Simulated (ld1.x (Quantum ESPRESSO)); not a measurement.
**Pseudopotential generation for promethium: PAW, PBE**

Task: generate the file, and judge it by its errors in other configurations, its logarithmic derivatives, its ghosts and its cutoff.

Program: ld1.x (Quantum ESPRESSO) 7.5. Reference atom: PBE, scalar-relativistic, spherical and spin-unpolarised. All values are calculated.

**1. The design**

The settings as typed:

```json
{
 "element": "promethium (Pm, Z = 61)",
 "type": "PAW",
 "frozen core": "[Kr]",
 "valence charge": "25",
 "reference configuration": "4d10 4f5 5s2 5p6 5d0 6s2 6p0",
 "partial waves": "5s (bound): rcut 1.95, rcutus 2.10 bohr; 6s (bound): rcut 1.95, rcutus 2.10 bohr; 5p (bound): rcut 2.40, rcutus 2.80 bohr; 6p (bound, empty): rcut 2.40, rcutus 2.80 bohr; 4d (bound): rcut 0.95, rcutus 1.30 bohr; 5d (bound, empty): rcut 0.95, rcutus 1.30 bohr; 4f (bound): rcut 0.80, rcutus 0.95 bohr; 4f channel at 3.6 Ry: rcut 0.80, rcutus 0.95 bohr",
 "local potential": "all-electron potential smoothed inside 0.70 bohr (lloc = -1)",
 "core correction": "a·sin(br)/r model core inside 0.75 bohr",
 "augmentation charge": "PSQ, inside the norm-conserving radii"
}
```

An earlier all-electron run gives the scale for the radii.

All-electron outer shells of the reference configuration (PBE, scalar-relativistic, ld1.x):

```tsv
shell	level (eV)	outermost node (bohr)	outermost maximum (bohr)
4s	-317.39	0.31	0.55
4p	-236.70	0.31	0.58
4d	-122.76	0.29	0.60
5s	-41.87	0.70	1.29
5p	-22.67	0.75	1.46
6s	-3.54	1.74	3.72
4f	-2.15	–	0.64
5d	-1.80	0.86	2.20
6p	-1.22	2.10	5.02
```

**2. The generation run**

Contents of Pm.in:

```
 &input
   title='Pm', zed=61., rel=1, dft='PBE', iswitch=3,
   config='[Xe] 4f5 5d0 6s2 6p0',
   nld=4, rlderiv=3.05, eminld=-11.0, emaxld=5.0, deld=0.04
 /
 &inputp
   pseudotype=3, lpaw=.true., tm=.true., lloc=-1, rcloc=0.70,
   nlcc=.true., rcore=0.75,
   which_augfun='PSQ', rmatch_augfun_nc=.true.,
   file_pseudopw='Pm.UPF', file_wfcaegen='ae.wfc', file_wfcncgen='nc.wfc', file_beta='beta', file_chi='chi', file_wfcusgen='us.wfc'
 /
8
5S  1  0   2.00   0.00  1.95  2.10  0.0
6S  2  0   2.00   0.00  1.95  2.10  0.0
5P  2  1   6.00   0.00  2.40  2.80  0.0
6P  3  1   0.00   0.00  2.40  2.80  0.0
4D  3  2  10.00   0.00  0.95  1.30  0.0
5D  4  2   0.00   0.00  0.95  1.30  0.0
4F  4  3   5.00   0.00  0.80  0.95  0.0
4F  4  3   0.00   3.60  0.80  0.95  0.0
 &test
   configts(1)='4d10 4f5 5s2 5p6 5d0 6s2 6p0'
 /
```

On the command line:

```bash
$ ld1.x < Pm.in > Pm.out
```

The output, Pm.out (without the banner and most projector matrices):

```text
     Program LD1 v.7.5
     --------------------------- All-electron run ----------------------------

     Pm
     scalar relativistic calculation

     atomic number is 61.00
     dft =PBE   lsd =0 sic =0 latt =0  beta=0.20 tr2=1.0E-14
     Exchange-correlation= PBE
                           (   1   4   3   4   0   0   0)
     mesh =1259 r(mesh) = 100.89962 a.u. xmin = -7.00 dx = 0.01250
     1 Ry =  13.60569312 eV, c = 137.03599908

     n l     nl                  e(Ry)          e(Ha)          e(eV)
     1 0     1S 1( 2.00)     -3309.2406     -1654.6203    -45024.5119
     2 0     2S 1( 2.00)      -538.0379      -269.0189     -7320.3782
     2 1     2P 1( 6.00)      -480.4554      -240.2277     -6536.9290
     3 0     3S 1( 2.00)      -117.3281       -58.6640     -1596.3299
     3 1     3P 1( 6.00)       -99.2502       -49.6251     -1350.3677
     4 0     4S 1( 2.00)       -23.3280       -11.6640      -317.3940
     4 1     4P 1( 6.00)       -17.3969        -8.6985      -236.6970
     3 2     3D 1(10.00)       -74.4846       -37.2423     -1013.4152
     5 0     5S 1( 2.00)        -3.0775        -1.5388       -41.8717
     5 1     5P 1( 6.00)        -1.6663        -0.8331       -22.6710
     4 2     4D 1(10.00)        -9.0225        -4.5113      -122.7576
     4 3     4F 1( 5.00)        -0.1582        -0.0791        -2.1523
     5 2     5D 1( 0.00)        -0.1325        -0.0662        -1.8027
     6 0     6S 1( 2.00)        -0.2603        -0.1302        -3.5419
     6 1     6P 1( 0.00)        -0.0897        -0.0448        -1.2198

     final scf error:  5.3E-15 reached in  32 iterations

     Etot =  -20041.139296 Ry,  -10020.569648 Ha, -272673.591103 eV

     Ekin =   21377.325812 Ry,   10688.662906 Ha,  290853.334783 eV
     Encl =  -48731.525912 Ry,  -24365.762956 Ha, -663026.186974 eV
     Eh   =    7770.315099 Ry,    3885.157549 Ha,  105720.522701 eV
     Exc  =    -457.254295 Ry,    -228.627147 Ha,   -6221.261614 eV

     normalization and overlap integrals

     s(1S/1S) =  1.000000  <r> =   0.0232  <r2> =    0.0007  r(max) =   0.0148
     s(2S/2S) =  1.000000  <r> =   0.0990  <r2> =    0.0116  r(max) =   0.0843
     s(2P/2P) =  1.000000  <r> =   0.0871  <r2> =    0.0093  r(max) =   0.0673
     s(3S/3S) =  1.000000  <r> =   0.2605  <r2> =    0.0775  r(max) =   0.2379
     s(3P/3P) =  1.000000  <r> =   0.2588  <r2> =    0.0776  r(max) =   0.2350
     s(4S/4S) =  1.000000  <r> =   0.5929  <r2> =    0.3966  r(max) =   0.5497
     s(4P/4P) =  1.000000  <r> =   0.6278  <r2> =    0.4481  r(max) =   0.5779
     s(3D/3D) =  1.000000  <r> =   0.2362  <r2> =    0.0657  r(max) =   0.1924
     s(5S/5S) =  1.000000  <r> =   1.4405  <r2> =    2.3351  r(max) =   1.2861
     s(5P/5P) =  1.000000  <r> =   1.6938  <r2> =    3.2647  r(max) =   1.4574
     s(4D/4D) =  1.000000  <r> =   0.6882  <r2> =    0.5498  r(max) =   0.6000
     s(4F/4F) =  1.000000  <r> =   1.0687  <r2> =    1.6306  r(max) =   0.6387
     s(5D/5D) =  1.000000  <r> =   3.3295  <r2> =   13.9176  r(max) =   2.2015
     s(6S/6S) =  1.000000  <r> =   4.3769  <r2> =   21.7639  r(max) =   3.7215
     s(6P/6P) =  1.000000  <r> =   6.1009  <r2> =   42.8032  r(max) =   5.0235

     ------------------------ End of All-electron run ------------------------

     --------------------- Generating PAW atomic setup --------------------

      Generating local potential from pseudized AE potential:
      Matching radius rcloc =   0.7000

      Local pseudo, rcloc= 0.697 Estimated cut-off energy=    50.51 Ry

      Computing core charge for nlcc:

       r > 0.75 : true rho core
       r < 0.75 : rho core = a sin(br)/r    a=  28.50  b=   3.45

      Integrated core pseudo-charge :   8.52
      Wfc-us  5S rcutus= 2.094  Estimated cut-off energy=    12.24 Ry
      Wfc-us  6S rcutus= 2.094  Estimated cut-off energy=    23.78 Ry
      Wfc-us  5P rcutus= 2.827  Estimated cut-off energy=    10.78 Ry
      Wfc-us  6P rcutus= 2.827  Estimated cut-off energy=    20.08 Ry
      Wfc-us  4D rcutus= 1.302  Estimated cut-off energy=    73.43 Ry
      Wfc-us  5D rcutus= 1.302  Estimated cut-off energy=    59.76 Ry
      Wfc-us  4F rcutus= 0.941  Estimated cut-off energy=   175.31 Ry
      Wfc-us  4F rcutus= 0.941  Estimated cut-off energy=   200.26 Ry

     Required augmentation: PSQ   radius:    2.800000

     Q pseudized with Bessel functions
     Expected ecutrho=     989.9278 due to l1=  3   l2=  3

     Estimated PAW energy = -973.779824 Ryd

     The PAW screened D coefficients
    26.95872    10.05378     0.00000     0.00000     0.00000     0.00000
     0.00000     0.00000
    10.05378     3.78197     0.00000     0.00000     0.00000     0.00000
     0.00000     0.00000
     0.00000     0.00000     1.30286     1.78419     0.00000     0.00000
     0.00000     0.00000
     0.00000     0.00000     1.78419     1.35226     0.00000     0.00000
     0.00000     0.00000
     0.00000     0.00000     0.00000     0.00000    -6.03145    -0.79651
     0.00000     0.00000
     0.00000     0.00000     0.00000     0.00000    -0.79651     0.10227
     0.00000     0.00000
     0.00000     0.00000     0.00000     0.00000     0.00000     0.00000
    -1.44576    -0.88033
     0.00000     0.00000     0.00000     0.00000     0.00000     0.00000
    -0.88033    -0.43647

     The PAW descreened D coefficients (US)
     3.20673     0.60941     0.00000     0.00000     0.00000     0.00000
     0.00000     0.00000
     0.60941     0.62507     0.00000     0.00000     0.00000     0.00000
     0.00000     0.00000
     0.00000     0.00000     3.49315     0.20637     0.00000     0.00000
     0.00000     0.00000
     0.00000     0.00000     0.20637    -2.55952     0.00000     0.00000
     0.00000     0.00000
     0.00000     0.00000     0.00000     0.00000    23.63513     5.81204
     0.00000     0.00000
     0.00000     0.00000     0.00000     0.00000     5.81204     1.51630
     0.00000     0.00000
     0.00000     0.00000     0.00000     0.00000     0.00000     0.00000
    19.27808     7.89001
     0.00000     0.00000     0.00000     0.00000     0.00000     0.00000
     7.89001     8.46631

     ------------------- End of pseudopotential generation -------------------

     [... the all-electron block is printed once more ...]


     Computing logarithmic derivative in   3.06607
     Computing logarithmic derivative in   3.06607
     Computing the partial wave expansion
     R is outside the sphere for l=    0 j= 0.00
     R is outside the sphere for l=    0 j= 0.00
     R is outside the sphere for l=    1 j= 0.00
     R is outside the sphere for l=    1 j= 0.00
     R is outside the sphere for l=    2 j= 0.00
     R is outside the sphere for l=    2 j= 0.00
     R is outside the sphere for l=    3 j= 0.00
     R is outside the sphere for l=    3 j= 0.00

     ---------------------- Testing the pseudopotential ----------------------

     Pm
     scalar relativistic calculation

     atomic number is 61.00   valence charge is 25.00
     dft = SLA  PW   PBX  PBC   lsd =0 sic =0 latt =0  beta=0.20 tr2=1.0E-14
     mesh =1259 r(mesh) = 100.89962 xmin = -7.00 dx = 0.01250

     n l     nl             e AE (Ry)        e PS (Ry)    De AE-PS (Ry)
     3 2     4D   1(10.00)       -9.02252       -9.02302        0.00050
     4 3     4F   1( 5.00)       -0.15819       -0.15843        0.00025
     1 0     5S   1( 2.00)       -3.07751       -3.07758        0.00006
     2 1     5P   1( 6.00)       -1.66629       -1.66634        0.00005
     4 2     5D   1( 0.00)       -0.13249       -0.13253        0.00003
     2 0     6S   1( 2.00)       -0.26032       -0.26035        0.00003
     3 1     6P   1( 0.00)       -0.08965       -0.08972        0.00006

     eps = 1.7E-15  iter = 15

     Etot =  -20041.139296 Ry,  -10020.569648 Ha, -272673.591103 eV
     Etotps =  -973.779392 Ry,    -486.889696 Ha,  -13248.943572 eV

     Ekin =     860.445497 Ry,     430.222748 Ha,   11706.957376 eV
     Encl =   -1859.544307 Ry,    -929.772153 Ha,  -25300.389188 eV
     Ehrt =     482.572188 Ry,     241.286094 Ha,    6565.729102 eV
     Ecxc =    -457.252770 Ry,    -228.626385 Ha,   -6221.240862 eV
     (Ecc =     -19.911591 Ry,      -9.955796 Ha,    -270.911003 eV)

     ---------------------- End of pseudopotential test ----------------------
```

Run time: 2.3 s. Hardware: 1 thread of Neoverse-V1, shared host. (Generation and the later configuration tests together.)

All-electron and pseudo partial waves u(r) = r·R(r), from the program's wave files:

```tsv
r (bohr)	5d AE	5d PS
0.140	0.1484	-0.0007
0.280	-0.0055	-0.0043
0.420	-0.1934	-0.0087
0.560	-0.2264	-0.0055
0.700	-0.1452	0.0171
0.840	-0.0174	0.0676
0.980	0.1156	0.1456
1.120	0.2349	0.2401
1.260	0.3338	0.3339
1.400	0.4115	0.4115
1.540	0.4696	0.4696
1.680	0.5110	0.5110
1.820	0.5385	0.5385
1.960	0.5550	0.5550
2.100	0.5628	0.5628
2.240	0.5640	0.5640
2.380	0.5604	0.5604
2.520	0.5531	0.5531
2.660	0.5432	0.5432
2.800	0.5314	0.5314
2.940	0.5184	0.5184
3.080	0.5047	0.5047
3.220	0.4905	0.4905
3.360	0.4762	0.4762
3.500	0.4617	0.4617
3.640	0.4472	0.4472
```

**3. Configuration tests**

Contents of Pm.test.in:

```
 &input
   title='Pm', zed=61., rel=1, dft='PBE', iswitch=2,
   config='[Xe] 4f5 5d0 6s2 6p0'
 /
 &test
   file_pseudo='Pm.UPF', nconf=8,
   configts(1)='4d10 4f5 5s2 5p6 5d0 6s2 6p0',
   configts(2)='4d10 4f5 5s2 5p6 5d0 6s1 6p0',
   configts(3)='4d10 4f5 5s2 5p6 5d0 6s0 6p0',
   configts(4)='4d10 4f4 5s2 5p6 5d0 6s0 6p0',
   configts(5)='4d10 4f5 5s2 5p6 5d0 6s1 6p1',
   configts(6)='4d10 4f3 5s2 5p6 5d0 6s0 6p0',
   configts(7)='4d10 4f5 5s2 5p6 5d1 6s0 6p0',
   configts(8)='4d10 4f4 5s2 5p6 5d1 6s1 6p0'
 /
```

On the command line:

```bash
$ ld1.x < Pm.test.in > Pm.test.out
```

Pm.test.out, the pseudopotential blocks:

```text
     ---------------------- Testing the pseudopotential ----------------------

     Pm
     scalar relativistic calculation

     atomic number is 61.00   valence charge is 25.00
     dft =SLA  PW   PBX  PBC   lsd =0 sic =0 latt =0  beta=0.20 tr2=1.0E-14
     mesh =1259 r(mesh) = 100.89962 xmin = -7.00 dx = 0.01250

     n l     nl             e AE (Ry)        e PS (Ry)    De AE-PS (Ry)
     3 2     4D   1(10.00)       -9.02252       -9.02302        0.00050
     4 3     4F   1( 5.00)       -0.15819       -0.15843        0.00025
     1 0     5S   1( 2.00)       -3.07751       -3.07758        0.00006
     2 1     5P   1( 6.00)       -1.66629       -1.66634        0.00005
     4 2     5D   1( 0.00)       -0.13249       -0.13253        0.00003
     2 0     6S   1( 2.00)       -0.26032       -0.26035        0.00003
     3 1     6P   1( 0.00)       -0.08965       -0.08972        0.00006

     eps = 1.7E-15  iter = 15

     Etot =  -20041.139296 Ry,  -10020.569648 Ha, -272673.591103 eV
     Etotps =  -973.779392 Ry,    -486.889696 Ha,  -13248.943572 eV

     Ekin =     860.445497 Ry,     430.222748 Ha,   11706.957376 eV
     Encl =   -1859.544307 Ry,    -929.772153 Ha,  -25300.389188 eV
     Ehrt =     482.572188 Ry,     241.286094 Ha,    6565.729102 eV
     Ecxc =    -457.252770 Ry,    -228.626385 Ha,   -6221.240862 eV
     (Ecc =     -19.911591 Ry,      -9.955796 Ha,    -270.911003 eV)

     ---------------------- End of pseudopotential test ----------------------
```

7 tests gave no usable energy difference (4d10 4f5 5s2 5p6 5d0 6s1 6p0; 4d10 4f5 5s2 5p6 5d0 6s0 6p0; 4d10 4f4 5s2 5p6 5d0 6s0 6p0; 4d10 4f5 5s2 5p6 5d0 6s1 6p1; others); the test run stopped with "negative rho".

**4. Does it scatter like the atom?**

Taken from the files of the generation run. The phase is arctan(r·u′/u) with u = r·R, unwrapped, with energies in Ry. A pole is an energy at which the radial function vanishes at the test radius. The pseudo phase is shifted by a multiple of π to meet the all-electron one at the reference energy. Levels narrower than the energy grid can be missing from the poles. Left out: s, p, where the overlap operator is not positive , so their phases aren't trusted. The last column is the largest difference on the grid between −1 and +1 Ry.

| channel | radius (bohr) | reference (Ry) | poles AE | poles PS | window around the reference with phases within 0.05 rad (Ry) | largest difference near zero (rad) |
| --- | --- | --- | --- | --- | --- | --- |
| d | 3.07 | -0.13 | 0.64 | 0.64 | the whole range | 0.000 |
| f | 3.07 | -0.16 | -0.11, 3.24 | -0.11, 3.24 | the whole range | 0.007 |

Phases (rad) along the scan:

```tsv
E (Ry)	f AE	f PS	d AE	d PS
-11.00	1.475	1.475	1.472	1.472
-10.52	1.473	1.473	1.470	1.470
-10.04	1.471	1.471	1.467	1.467
-9.56	1.468	1.468	1.464	1.464
-9.08	1.466	1.466	1.461	1.461
-8.60	1.463	1.463	1.458	1.458
-8.12	1.460	1.460	1.455	1.455
-7.64	1.457	1.457	1.452	1.452
-7.16	1.454	1.454	1.447	1.447
-6.68	1.450	1.450	1.443	1.443
-6.20	1.446	1.446	1.438	1.438
-5.72	1.441	1.441	1.432	1.432
-5.24	1.436	1.436	1.426	1.426
-4.76	1.430	1.430	1.418	1.418
-4.28	1.423	1.423	1.409	1.409
-3.80	1.415	1.415	1.399	1.399
-3.32	1.406	1.406	1.385	1.385
-2.84	1.395	1.395	1.369	1.369
-2.36	1.381	1.381	1.346	1.346
-1.88	1.363	1.363	1.313	1.313
-1.40	1.339	1.339	1.258	1.258
-0.92	1.301	1.301	1.143	1.143
-0.44	1.209	1.209	0.705	0.705
0.04	-1.810	-1.810	-1.092	-1.092
0.52	-1.989	-1.989	-1.527	-1.527
1.00	-2.288	-2.288	-1.666	-1.666
1.48	-3.326	-3.325	-1.771	-1.772
1.96	-4.276	-4.276	-1.913	-1.915
2.44	-4.544	-4.544	-2.250	-2.261
2.92	-4.660	-4.660	-3.417	-3.456
3.40	-4.735	-4.735	-4.252	-4.266
3.88	-4.800	-4.800	-4.482	-4.489
4.36	-4.875	-4.875	-4.582	-4.587
4.84	-5.002	-5.002	-4.640	-4.645
```

**5. Cutoff and ghost test in a Bessel basis**

A separate test, outside the generator: the pseudo-atom's Hamiltonian at the reference potential is diagonalised in spherical Bessel functions j_l(qr) that vanish at 20 bohr, with q² up to the cutoff.

No cutoffs are read. The overlap operator is not positive in s, p (lowest eigenvalue -1.104), so the test is not defined there. The ghost test is not conclusive.

**6. What came out**

```
                                                quantity                        value
                                                 cutoffs               not determined
                                            bound ghosts               not determined
                                     configuration tests  no usable energy difference
largest phase difference near zero energy, channels read                    0.007 rad
         lowest eigenvalue of the overlap (Bessel basis)                   -1.104 (p)
               density cutoff estimated by the generator                       990 Ry
```

What this shows: The overlap operator is not positive definite in s, p, so a plane-wave run would break down once the basis is large enough. The test run broke off, so later configurations gave nothing; no test gave an energy difference. No cutoffs are read. Ghosts could not be judged. Near zero energy the phases of the channels with partial waves that could be evaluated agree within 0.007 rad.
